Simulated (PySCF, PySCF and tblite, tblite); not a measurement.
# C5H10N2: a scan of pyramidal angle

How do energy and shieldings of C5H10N2 (`C=N[C@@H]1C[C@@H]1NC`) change along pyramidal angle?

Programs: PySCF 2.14.0 with density-fitted response routines of our own, and tblite 0.8.0. All values are computed, except where a source is named. Atoms count from 0 throughout.

## (1) The molecule as given

17 atoms, charge 0, multiplicity 1; geometry from: force field or distance geometry start.

Bonds of the start (Å): C0–H7 1.11, C0–H8 1.10, C0–N1 1.30, C2–C3 1.48, C2–C4 1.52, C2–H9 1.09, C3–C4 1.50, C3–H10 1.09, C3–H11 1.08, C4–H12 1.09, C4–N5 1.48, C6–H14 1.09, C6–H15 1.08, C6–H16 1.10, N1–C2 1.48, N5–C6 1.46, N5–H13 1.03.

## (2) GFN2-xTB relaxation, start minimum

What the job is given:

```
{"job": {"xc": "GFN2-xTB", "basis": "xTB", "kind": "relax"}, "charge": 0, "multiplicity": 1}
C      2.289600    -0.067100    -1.534000
N      1.045000    -0.049200    -1.160000
C      0.802300     0.681900     0.103500
C      0.939000    -0.063800     1.379700
C     -0.434600     0.280800     0.899800
N     -1.307800    -0.799300     0.384000
C     -2.480700    -0.263700    -0.291600
H      3.095500     0.441600    -0.970200
H      2.569500    -0.595800    -2.455600
H      1.026100     1.744200     0.096100
H      1.242400    -1.111500     1.345100
H      1.311000     0.461300     2.253100
H     -0.950300     1.063800     1.461700
H     -0.752800    -1.312900    -0.317100
H     -3.087700    -1.084100    -0.675100
H     -2.207700     0.379500    -1.115900
H     -3.105600     0.306300     0.410200
```

On the command line:

```bash
$ OMP_NUM_THREADS=1 python ens_run.py task.json out
```

One launch serves the whole session.

Output:

```text
step      E/eV     max force
  0    -586.92026    2.964
  1    -587.04510    2.228
  2    -587.10352    0.562
  3    -587.12360    0.395
  4    -587.14045    0.380
  5    -587.15088    0.297
  6    -587.16045    0.294
  7    -587.16536    0.180
  8    -587.16969    0.197
  9    -587.17297    0.177
 10    -587.17576    0.134
 11    -587.17844    0.132
 12    -587.18185    0.164
 13    -587.18620    0.181
 14    -587.19097    0.167
 15    -587.19556    0.178
 16    -587.20079    0.215
 17    -587.20817    0.281
 18    -587.21930    0.394
 19    -587.23479    0.470
 20    -587.25246    0.307
 21    -587.26755    0.316
 22    -587.27094    0.774
 23    -587.28244    0.292
 24    -587.28833    0.266
 25    -587.30087    0.249
 26    -587.30830    0.241
 27    -587.31704    0.236
 28    -587.32390    0.188
 29    -587.32769    0.316
 30    -587.33349    0.164
 31    -587.33853    0.172
 32    -587.34471    0.142
 33    -587.34955    0.138
 34    -587.35335    0.149
 35    -587.35587    0.128
 36    -587.35791    0.103
 37    -587.35970    0.083
 38    -587.36122    0.078
 39    -587.36228    0.091
 40    -587.36318    0.075
 41    -587.36438    0.086
 42    -587.36586    0.093
 43    -587.36725    0.082
 44    -587.36834    0.082
 45    -587.36924    0.094
 46    -587.37020    0.090
 47    -587.37132    0.081
 48    -587.37252    0.091
 49    -587.37358    0.080
 50    -587.37440    0.062
 51    -587.37506    0.058
 52    -587.37570    0.065
 53    -587.37637    0.066
 54    -587.37713    0.078
 55    -587.37809    0.077
 56    -587.37933    0.082
 57    -587.38077    0.090
 58    -587.38217    0.105
 59    -587.38342    0.088
 60    -587.38476    0.111
 61    -587.38669    0.126
 62    -587.38890    0.122
 63    -587.39104    0.123
 64    -587.39286    0.113
 65    -587.39437    0.104
 66    -587.39566    0.103
 67    -587.39687    0.110
 68    -587.39800    0.083
 69    -587.39918    0.074
 70    -587.40074    0.071
 71    -587.40198    0.084
 72    -587.40382    0.090
 73    -587.40514    0.069
 74    -587.40618    0.061
 75    -587.40691    0.057
 76    -587.40751    0.046
 77    -587.40799    0.043
 78    -587.40832    0.041
 79    -587.40861    0.055
 80    -587.40885    0.056
 81    -587.40921    0.039
 82    -587.40961    0.043
 83    -587.41009    0.045
 84    -587.41045    0.053
 85    -587.41097    0.049
 86    -587.41139    0.040
 87    -587.41171    0.036
 88    -587.41192    0.030
 89    -587.41205    0.023
 90    -587.41213    0.019
 91    -587.41217    0.016
 92    -587.41221    0.012
 93    -587.41223    0.011
 94    -587.41226    0.010
 95    -587.41228    0.009
 96    -587.41229    0.010
 97    -587.41230    0.008
 98    -587.41231    0.006
 99    -587.41231    0.007
100    -587.41232    0.007
101    -587.41233    0.008
102    -587.41234    0.011
103    -587.41236    0.013
104    -587.41238    0.014
105    -587.41241    0.011
106    -587.41243    0.012
107    -587.41246    0.013
108    -587.41249    0.013
109    -587.41252    0.014
110    -587.41254    0.012
111    -587.41256    0.010
112    -587.41258    0.009
113    -587.41259    0.007
114    -587.41259    0.004
115    -587.41259    0.004
116    -587.41260    0.003
117    -587.41260    0.002
```

The energy fell by 0.492 eV, and the atoms moved 0.55 Å (root mean square).

## (3) Relaxed scan, pyramidal angle

What the job is given:

```
{"job": {"xc": "GFN2-xTB", "basis": "xTB", "coordinate": [["t", [13, 4, 6, 5], 0.3333333333333333], ["t", [4, 6, 13, 5], 0.3333333333333333], ["t", [6, 13, 4, 5], 0.3333333333333333]], "kind": "drive"}, "charge": 0, "multiplicity": 1}
C      1.877227     0.126716    -1.745823
N      1.223177    -0.311116    -0.765877
C      0.938559     0.498438     0.331673
C      0.848654    -0.192761     1.676966
C     -0.410441     0.248670     1.025689
N     -1.337811    -0.706153     0.534849
C     -2.162569    -0.213367    -0.553603
H      2.279387     1.143095    -1.814563
H      2.057557    -0.535218    -2.578555
H      1.316322     1.524570     0.312691
H      1.060376    -1.250662     1.681806
H      1.211613     0.341040     2.540985
H     -0.903378     1.133904     1.413487
H     -0.834439    -1.535314     0.233363
H     -2.864657    -0.994140    -0.839631
H     -1.580368     0.082595    -1.436474
H     -2.726207     0.651732    -0.203269
```

Output:

```text
point  coordinate     E/eV
  0     33.300     -587.41255
  1     40.700     -587.34879
```

## (4) Relaxed scan, pyramidal angle

job is that of step 3.

Output:

```text
point  coordinate     E/eV
  0     24.500     -587.36447
  1     13.000     -587.24531
  2      0.800     -587.14052
  3    -12.100     -587.12342
  4    -24.200     -587.19595
  5    -33.100     -587.22739
  6    -40.500     -587.15376
```

The highest point is number 3, 5.6 kcal/mol above the first.

## (5) Shieldings, coordinate held at -40.5: B3LYP/pcSseg-1

What the job is given:

```
{"job": {"kind": "nmr", "xc": "B3LYP", "basis": "pcSseg-1", "every": 1, "pop": false}, "charge": 0, "multiplicity": 1}
C      1.941487     0.241999    -1.782349
N      1.330334    -0.284774    -0.823185
C      0.955332     0.473479     0.287075
C      0.907473    -0.250199     1.612761
C     -0.368525     0.149210     0.955338
N     -1.197065    -0.884106     0.388118
C     -2.080221    -0.285680    -0.610337
H      2.224796     1.301141    -1.831611
H      2.214279    -0.381066    -2.619888
H      1.257250     1.526842     0.294237
H      1.153476    -1.298552     1.570539
H      1.241514     0.271695     2.495822
H     -0.894659     1.017774     1.362087
H     -1.817557    -1.148574     1.154965
H     -2.772208    -1.044907    -0.970347
H     -1.473216     0.055423    -1.448508
H     -2.654001     0.567653    -0.222677
```

Output:

```text
coarse grid: 13760 points
cycle   1  E = -305.8374668108  dE =  9.478e-01  |g| = 4.652e-01  |ddm| = 3.614e+00
cycle   2  E = -305.7788733762  dE =  5.859e-02  |g| = 6.938e-01  |ddm| = 1.371e+00
cycle   3  E = -305.8898474311  dE = -1.110e-01  |g| = 1.475e-01  |ddm| = 8.722e-01
cycle   4  E = -305.8941781213  dE = -4.331e-03  |g| = 4.603e-02  |ddm| = 1.258e-01
cycle   5  E = -305.8946204093  dE = -4.423e-04  |g| = 1.165e-02  |ddm| = 3.900e-02
cycle   6  E = -305.8946452347  dE = -2.483e-05  |g| = 4.196e-03  |ddm| = 1.293e-02
cycle   7  E = -305.8946488238  dE = -3.589e-06  |g| = 4.979e-04  |ddm| = 3.667e-03
final grid: 131744 points
cycle   8  E = -305.9487316980  dE = -4.147e-05  |g| = 6.547e-03  |ddm| = 2.792e-02
cycle   9  E = -305.9487249910  dE =  6.707e-06  |g| = 8.427e-03  |ddm| = 1.439e-02
cycle  10  E = -305.9487419092  dE = -1.692e-05  |g| = 1.870e-03  |ddm| = 9.043e-03
cycle  11  E = -305.9487426823  dE = -7.731e-07  |g| = 2.660e-04  |ddm| = 1.517e-03
cycle  12  E = -305.9487426948  dE = -1.248e-08  |g| = 1.056e-04  |ddm| = 2.597e-04
cycle  13  E = -305.9487426971  dE = -2.320e-09  |g| = 2.524e-05  |ddm| = 1.175e-04
cycle  14  E = -305.9487426972  dE = -1.303e-10  |g| = 5.738e-06  |ddm| = 2.534e-05
converged SCF energy = -305.9487426972

GIAO shielding tensors (ppm)
atom      isotropic    diamagn.    paramagn.     s11        s22        s33       span
  0 C       31.174     252.521    -221.348    -72.753     51.944    114.330    187.084
  1 N     -157.428     325.995    -483.423   -540.520   -185.330    253.566    794.086
  2 C      128.426     248.781    -120.355     88.973    103.118    193.187    104.214
  3 C      159.689     253.319     -93.630    137.194    157.708    184.166     46.972
  4 C      130.367     249.986    -119.619    103.467    106.810    180.823     77.356
  5 N      203.677     313.283    -109.607    183.592    188.914    238.523     54.931
  6 C      139.833     244.803    -104.969    112.435    128.156    178.910     66.475
  7 H       23.933      30.353      -6.419     20.324     24.415     27.060      6.736
  8 H       24.710      29.619      -4.908     23.113     23.567     27.452      4.339
  9 H       29.205      32.860      -3.654     25.368     27.116     35.132      9.764
 10 H       30.436      31.244      -0.808     25.156     28.686     37.466     12.311
 11 H       30.645      31.114      -0.469     25.754     27.015     39.167     13.414
 12 H       29.450      32.778      -3.328     23.846     28.428     36.076     12.230
 13 H       30.890      30.690       0.200     21.603     31.197     39.871     18.269
 14 H       29.154      28.497       0.657     25.112     26.491     35.860     10.747
 15 H       29.447      31.379      -1.932     24.602     29.432     34.307      9.705
 16 H       29.489      29.741      -0.252     25.795     27.190     35.484      9.689
```

Wall time 19 s (1 thread of AMD EPYC 7B13, shared host); peak memory 0.75 GiB.

This run: HOMO -6.31 eV, LUMO -0.31 eV; dipole 2.04 D.

## (6) Shieldings, coordinate held at 0.8: B3LYP/pcSseg-1

What the job is given:

```
{"job": {"kind": "nmr", "xc": "B3LYP", "basis": "pcSseg-1", "every": 1, "pop": false}, "charge": 0, "multiplicity": 1}
C      2.088339     0.205280    -1.727448
N      1.447360    -0.286655    -0.763717
C      1.059808     0.496001     0.315835
C      0.833778    -0.215627     1.632794
C     -0.361867     0.248261     0.887102
N     -1.239742    -0.666498     0.302780
C     -2.334137    -0.240857    -0.516852
H      2.404638     1.252873    -1.788780
H      2.348437    -0.439230    -2.552589
H      1.426296     1.526651     0.352347
H      1.032496    -1.276291     1.627897
H      1.125574     0.292682     2.538523
H     -0.854229     1.156143     1.230620
H     -1.084950    -1.644685     0.445255
H     -3.106889    -1.007815    -0.525655
H     -2.030674    -0.043988    -1.555708
H     -2.764670     0.679153    -0.111942
```

Output:

```text
coarse grid: 13760 points
cycle   1  E = -305.8366918181  dE =  9.933e-01  |g| = 4.570e-01  |ddm| = 3.652e+00
cycle   2  E = -305.7848149601  dE =  5.188e-02  |g| = 6.685e-01  |ddm| = 1.209e+00
cycle   3  E = -305.8872217331  dE = -1.024e-01  |g| = 1.408e-01  |ddm| = 7.956e-01
cycle   4  E = -305.8912656814  dE = -4.044e-03  |g| = 4.253e-02  |ddm| = 1.230e-01
cycle   5  E = -305.8916296141  dE = -3.639e-04  |g| = 1.294e-02  |ddm| = 4.095e-02
cycle   6  E = -305.8916640550  dE = -3.444e-05  |g| = 3.492e-03  |ddm| = 1.536e-02
cycle   7  E = -305.8916665549  dE = -2.500e-06  |g| = 5.848e-04  |ddm| = 3.282e-03
final grid: 131744 points
cycle   8  E = -305.9455683442  dE = -4.093e-05  |g| = 6.468e-03  |ddm| = 3.025e-02
cycle   9  E = -305.9455619791  dE =  6.365e-06  |g| = 8.303e-03  |ddm| = 1.481e-02
cycle  10  E = -305.9455783358  dE = -1.636e-05  |g| = 1.769e-03  |ddm| = 8.969e-03
cycle  11  E = -305.9455790361  dE = -7.003e-07  |g| = 2.596e-04  |ddm| = 1.455e-03
cycle  12  E = -305.9455790466  dE = -1.052e-08  |g| = 1.311e-04  |ddm| = 2.869e-04
cycle  13  E = -305.9455790503  dE = -3.678e-09  |g| = 1.927e-05  |ddm| = 1.373e-04
cycle  14  E = -305.9455790503  dE = -6.776e-11  |g| = 6.427e-06  |ddm| = 1.996e-05
converged SCF energy = -305.9455790503

GIAO shielding tensors (ppm)
atom      isotropic    diamagn.    paramagn.     s11        s22        s33       span
  0 C       33.846     252.336    -218.490    -68.714     55.129    115.123    183.837
  1 N     -157.278     327.451    -484.729   -529.922   -194.480    252.568    782.490
  2 C      127.721     251.564    -123.843     83.757    103.947    195.458    111.701
  3 C      160.592     253.933     -93.342    135.769    161.968    184.039     48.271
  4 C      132.467     244.955    -112.488     94.572    122.424    180.404     85.832
  5 N      239.087     321.670     -82.583    164.611    255.537    297.112    132.501
  6 C      144.934     241.853     -96.920    119.848    132.014    182.940     63.091
  7 H       24.062      30.543      -6.481     20.619     24.362     27.204      6.585
  8 H       24.829      30.035      -5.206     23.257     23.611     27.618      4.361
  9 H       29.448      33.538      -4.090     25.577     27.711     35.056      9.480
 10 H       30.891      32.172      -1.280     26.005     29.514     37.156     11.151
 11 H       30.484      31.116      -0.632     25.594     26.984     38.874     13.280
 12 H       29.383      31.753      -2.369     23.371     28.847     35.933     12.562
 13 H       31.578      34.499      -2.921     21.306     31.757     41.672     20.366
 14 H       28.891      27.559       1.333     24.378     26.515     35.782     11.405
 15 H       28.571      29.964      -1.394     22.431     27.567     35.714     13.283
 16 H       29.271      28.813       0.458     25.029     27.529     35.255     10.226
```

Run time: 18 s. Hardware: 1 thread of AMD EPYC 7B13, shared host; peak memory 0.77 GiB.

In short: HOMO -5.20 eV, LUMO -0.21 eV; dipole 0.81 D.

## (7) Shieldings, coordinate held at 40.7: B3LYP/pcSseg-1

What the job is given:

```
{"job": {"kind": "nmr", "xc": "B3LYP", "basis": "pcSseg-1", "every": 1, "pop": false}, "charge": 0, "multiplicity": 1}
C      1.836122     0.096875    -1.744117
N      1.156862    -0.315537    -0.770917
C      0.888785     0.502295     0.327013
C      0.847404    -0.184457     1.677543
C     -0.432665     0.239480     1.052825
N     -1.358535    -0.744867     0.577189
C     -2.113606    -0.199217    -0.552451
H      2.271503     1.099171    -1.812347
H      2.004153    -0.575062    -2.571619
H      1.259263     1.530322     0.292357
H      1.072195    -1.239594     1.680409
H      1.227178     0.357670     2.528905
H     -0.930453     1.114272     1.458174
H     -0.757165    -1.452198     0.152509
H     -2.777336    -0.973918    -0.932395
H     -1.466181     0.147457    -1.365586
H     -2.720707     0.637499    -0.205127
```

Output:

```text
coarse grid: 13760 points
cycle   1  E = -305.8478682408  dE =  9.441e-01  |g| = 4.350e-01  |ddm| = 3.609e+00
cycle   2  E = -305.8124855499  dE =  3.538e-02  |g| = 5.950e-01  |ddm| = 1.063e+00
cycle   3  E = -305.8937848109  dE = -8.130e-02  |g| = 1.405e-01  |ddm| = 6.713e-01
cycle   4  E = -305.8976699902  dE = -3.885e-03  |g| = 4.609e-02  |ddm| = 1.269e-01
cycle   5  E = -305.8981057285  dE = -4.357e-04  |g| = 1.233e-02  |ddm| = 3.987e-02
cycle   6  E = -305.8981349182  dE = -2.919e-05  |g| = 4.332e-03  |ddm| = 1.397e-02
cycle   7  E = -305.8981389253  dE = -4.007e-06  |g| = 5.809e-04  |ddm| = 4.172e-03
final grid: 131744 points
cycle   8  E = -305.9519973686  dE = -4.513e-05  |g| = 6.719e-03  |ddm| = 2.910e-02
cycle   9  E = -305.9519915062  dE =  5.862e-06  |g| = 8.352e-03  |ddm| = 1.326e-02
cycle  10  E = -305.9520080248  dE = -1.652e-05  |g| = 1.935e-03  |ddm| = 8.266e-03
cycle  11  E = -305.9520088673  dE = -8.425e-07  |g| = 2.406e-04  |ddm| = 1.564e-03
cycle  12  E = -305.9520088775  dE = -1.023e-08  |g| = 8.760e-05  |ddm| = 2.163e-04
cycle  13  E = -305.9520088792  dE = -1.740e-09  |g| = 2.343e-05  |ddm| = 9.743e-05
cycle  14  E = -305.9520088793  dE = -1.262e-10  |g| = 5.470e-06  |ddm| = 2.798e-05
converged SCF energy = -305.9520088793

GIAO shielding tensors (ppm)
atom      isotropic    diamagn.    paramagn.     s11        s22        s33       span
  0 C       30.690     252.378    -221.688    -72.982     48.684    116.367    189.349
  1 N     -146.724     328.676    -475.400   -504.153   -191.676    255.658    759.811
  2 C      130.052     250.991    -120.939     88.563    104.973    196.622    108.059
  3 C      160.610     254.369     -93.759    135.937    160.711    185.183     49.246
  4 C      131.187     248.631    -117.444     92.943    121.175    179.443     86.500
  5 N      211.483     319.307    -107.824    178.488    210.403    245.557     67.069
  6 C      141.249     246.322    -105.073    116.717    127.673    179.358     62.641
  7 H       23.987      30.481      -6.494     20.514     24.261     27.185      6.671
  8 H       24.783      30.135      -5.352     23.178     23.472     27.698      4.520
  9 H       29.133      33.494      -4.361     25.312     27.101     34.985      9.673
 10 H       30.899      31.906      -1.007     25.791     29.575     37.330     11.539
 11 H       30.595      31.147      -0.552     25.640     26.833     39.312     13.672
 12 H       29.468      32.266      -2.797     24.090     28.209     36.105     12.015
 13 H       30.358      34.214      -3.856     22.600     30.602     37.873     15.273
 14 H       29.309      28.853       0.456     25.025     26.606     36.297     11.272
 15 H       29.445      32.144      -2.698     24.029     29.843     34.464     10.434
 16 H       29.593      29.854      -0.260     26.127     27.261     35.392      9.265
```

It took 17 s on 1 thread of AMD EPYC 7B13, shared host; peak memory 0.77 GiB.

Key values: HOMO -6.04 eV, LUMO -0.56 eV; dipole 2.09 D.

## (8) Shieldings, coordinate held at -24.2: B3LYP/pcSseg-1

What the job is given:

```
{"job": {"kind": "nmr", "xc": "B3LYP", "basis": "pcSseg-1", "every": 1, "pop": false}, "charge": 0, "multiplicity": 1}
C      1.923131     0.236522    -1.786630
N      1.290630    -0.273673    -0.830873
C      0.973924     0.482611     0.297394
C      0.897074    -0.251018     1.614497
C     -0.364308     0.230000     0.984424
N     -1.245786    -0.728183     0.433831
C     -2.112419    -0.285864    -0.627003
H      2.271544     1.276578    -1.817177
H      2.146235    -0.382088    -2.641894
H      1.337500     1.515694     0.318090
H      1.079698    -1.312071     1.563595
H      1.273014     0.240506     2.498053
H     -0.817545     1.134750     1.409781
H     -1.683799    -1.330341     1.115735
H     -2.693396    -1.132094    -0.987249
H     -1.493818     0.085993    -1.444262
H     -2.807910     0.515752    -0.324819
```

Output:

```text
coarse grid: 13760 points
cycle   1  E = -305.8388662741  dE =  9.792e-01  |g| = 4.694e-01  |ddm| = 3.624e+00
cycle   2  E = -305.7774546412  dE =  6.141e-02  |g| = 7.059e-01  |ddm| = 1.373e+00
cycle   3  E = -305.8919900173  dE = -1.145e-01  |g| = 1.436e-01  |ddm| = 8.894e-01
cycle   4  E = -305.8961106161  dE = -4.121e-03  |g| = 4.551e-02  |ddm| = 1.227e-01
cycle   5  E = -305.8965368339  dE = -4.262e-04  |g| = 1.235e-02  |ddm| = 4.129e-02
cycle   6  E = -305.8965665542  dE = -2.972e-05  |g| = 3.692e-03  |ddm| = 1.403e-02
cycle   7  E = -305.8965693345  dE = -2.780e-06  |g| = 5.268e-04  |ddm| = 3.229e-03
final grid: 131744 points
cycle   8  E = -305.9505176241  dE = -4.073e-05  |g| = 6.470e-03  |ddm| = 2.536e-02
cycle   9  E = -305.9505111611  dE =  6.463e-06  |g| = 8.319e-03  |ddm| = 1.435e-02
cycle  10  E = -305.9505275730  dE = -1.641e-05  |g| = 1.810e-03  |ddm| = 9.023e-03
cycle  11  E = -305.9505282979  dE = -7.249e-07  |g| = 2.704e-04  |ddm| = 1.491e-03
cycle  12  E = -305.9505283105  dE = -1.257e-08  |g| = 1.158e-04  |ddm| = 2.837e-04
cycle  13  E = -305.9505283133  dE = -2.736e-09  |g| = 2.385e-05  |ddm| = 1.253e-04
cycle  14  E = -305.9505283134  dE = -1.130e-10  |g| = 5.713e-06  |ddm| = 2.540e-05
converged SCF energy = -305.9505283134

GIAO shielding tensors (ppm)
atom      isotropic    diamagn.    paramagn.     s11        s22        s33       span
  0 C       31.306     252.411    -221.106    -72.561     52.126    114.352    186.914
  1 N     -158.768     326.098    -484.866   -543.298   -187.548    254.542    797.841
  2 C      126.291     249.340    -123.049     85.514    102.721    190.638    105.124
  3 C      158.963     253.063     -94.100    136.888    157.573    182.428     45.540
  4 C      135.226     247.375    -112.149    105.387    117.928    182.364     76.978
  5 N      219.388     319.050     -99.662    172.640    223.691    261.833     89.192
  6 C      144.100     243.381     -99.281    119.718    131.872    180.709     60.991
  7 H       23.919      30.281      -6.362     20.333     24.404     27.021      6.688
  8 H       24.717      29.766      -5.049     23.101     23.609     27.441      4.340
  9 H       29.295      32.901      -3.606     25.445     27.267     35.172      9.727
 10 H       30.560      31.525      -0.965     25.316     28.983     37.382     12.066
 11 H       30.599      30.998      -0.399     25.671     26.965     39.161     13.490
 12 H       29.164      31.648      -2.485     22.803     28.131     36.558     13.755
 13 H       31.206      32.158      -0.952     21.042     31.489     41.087     20.044
 14 H       29.174      28.475       0.699     25.051     26.537     35.934     10.883
 15 H       29.367      31.169      -1.803     23.903     29.600     34.598     10.695
 16 H       29.141      28.652       0.489     24.550     27.006     35.868     11.318
```

Wall time 17 s (1 thread of AMD EPYC 7B13, shared host); peak memory 0.77 GiB.

Key values: HOMO -5.71 eV, LUMO -0.29 eV; dipole 1.34 D.

(Part 1 of 4 ends here.)
